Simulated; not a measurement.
# CH6FNOSn: vertical spin-state energies from a Python script

The task is vertical spin-state energies, for CH6FNOSn.

All numbers are computed with an electronic-structure code, driven from Python. Level of theory: CAM-B3LYP/def2-SVP.

## 1. Starting point

Bond lengths: C1–O2 1.437 Å, O2–Sn3 1.964 Å, Sn3–N4 2.158 Å, Sn3–F5 1.926 Å, C1–H6 1.154 Å, C1–H7 1.071 Å, C1–H8 1.115 Å, Sn3–H9 1.760 Å, N4–H10 1.019 Å, N4–H11 1.032 Å. Angles (14 of 16 angles, heavy atoms first): C1–O2–Sn3 105.4°, O2–Sn3–N4 110.4°, O2–Sn3–F5 110.5°, N4–Sn3–F5 108.1°, O2–C1–H6 103.1°, O2–C1–H7 110.6°, O2–C1–H8 109.7°, O2–Sn3–H9 111.8°, N4–Sn3–H9 107.9°, F5–Sn3–H9 107.9°, Sn3–N4–H10 102.3°, Sn3–N4–H11 100.9°, H6–C1–H7 109.4°, H6–C1–H8 107.7°.

The script reads ch6fnosn.xyz:

```xyz
11

C    -1.00040   -0.71600   -1.16920
O    -1.31440    0.41980   -0.34630
Sn   -0.04900    0.34110    1.15370
N     1.95470    0.76040    0.47170
F    -0.50840    1.64510    2.49400
H    -1.76500   -0.63540   -2.02940
H    -1.16540   -1.62690   -0.63150
H     0.01690   -0.59280   -1.60800
H    -0.04000   -1.24350    1.91990
H     2.13990   -0.02480   -0.15130
H     1.79650    1.61580   -0.08300
```

## 2. Script

ch6fnosn.py

```python
# -*- coding: utf-8 -*-
import dft

BASIS_SET = "def2-SVP"
XC = "CAM-B3LYP"


def main():
    ch6fnosn = dft.Crystal.molecule_from_extxyz("ch6fnosn.xyz")

    base = ch6fnosn.calculation()
    base = base.basis(gaussian=BASIS_SET)
    base = base.functional(XC)
    found = {}
    for unpaired in [0, 2]:
        rep = base.spin("collinear", total=unpaired).run().report
        s = unpaired / 2
        found[unpaired] = rep["free_energy_ev"]
        print(f"2S+1 = {unpaired + 1}: E = {found[unpaired]:.5f} eV, <S^2> = {abs(rep['mean_field']['state']['spin_squared']):.3f} (pure state {s * (s + 1):.2f})")
    lowest = min(found, key=found.get)
    for unpaired, e in found.items():
        print(f"multiplicity {unpaired + 1}: {23.060548 * (e - found[lowest]):.1f} kcal/mol above the lowest")


if __name__ == "__main__":
    main()
```

## 3. The calls as engine input

The package turns the script's settings into the engine's input (first run):

```yaml
crystal:
  periodic: [false, false, false]
  atoms:
    - { symbol: C, position_ang: [-1.0004, -0.716, -1.1692] }
    - { symbol: O, position_ang: [-1.3144, 0.4198, -0.3463] }
    - { symbol: Sn, position_ang: [-0.049, 0.3411, 1.1537] }
    - { symbol: "N", position_ang: [1.9547, 0.7604, 0.4717] }
    - { symbol: F, position_ang: [-0.5084, 1.6451, 2.494] }
    - { symbol: H, position_ang: [-1.765, -0.6354, -2.0294] }
    - { symbol: H, position_ang: [-1.1654, -1.6269, -0.6315] }
    - { symbol: H, position_ang: [0.0169, -0.5928, -1.608] }
    - { symbol: H, position_ang: [-0.04, -1.2435, 1.9199] }
    - { symbol: H, position_ang: [2.1399, -0.0248, -0.1513] }
    - { symbol: H, position_ang: [1.7965, 1.6158, -0.083] }
basis:
  gaussian:
    orbitals: def2-SVP
hamiltonian:
  xc: cam_b3lyp
magnetization:
  spin_polarized: true
  initial_magnetization: 0.0
```

## 4. Launch

Run with:

```bash
$ python ch6fnosn.py
```

The program printed:

```text
2S+1 = 1: E = -13211.12791 eV, <S^2> = 0.000 (pure state 0.00)
2S+1 = 3: E = -13206.45482 eV, <S^2> = 2.013 (pure state 2.00)
multiplicity 1: 0.0 kcal/mol above the lowest
multiplicity 3: 107.8 kcal/mol above the lowest
```

Run time: 25 s. Hardware: 1 thread of Arm Neoverse V2, shared host; peak memory 0.47 GiB.

## 5. Inputs of later runs

The engine's inputs for the other runs:

Run 2, against run 1:

```diff
@@ -22 +22 @@
-  initial_magnetization: 0.0
+  initial_magnetization: 2.0
```

Lines on the test bed's own set-up are left out of the output.

A comment line of the script is reworded here; the code is as run.

## 6. The runs side by side

From the records of these 2 runs:

```
run  2S+1  energy from run 1 (eV)  <S²>  SCF cycles  CPU time (s)
  1     1                  0.0000  0.00          18           8.4
  2     3                  4.6731  2.01          51            17
```

## 7. Summary of results

```
        quantity             value
   runs compared                 2
          lowest  run 1 (2S+1 = 1)
next above it by          4.673 eV
```

What this shows: In order: multiplicity 1 (+0.00 eV) and multiplicity 3 (+4.67 eV), all at the one geometry. Notes:
- The geometry is a force-field or estimated start, not a minimum of this method, and the basis set is short of its limit. All parts are taken at fixed geometry, without zero-point energy.
- def2 sets replace the cores of elements past krypton by effective core potentials.
- Spin-orbit coupling, which mixes and shifts the spin states of heavy atoms, is left out.
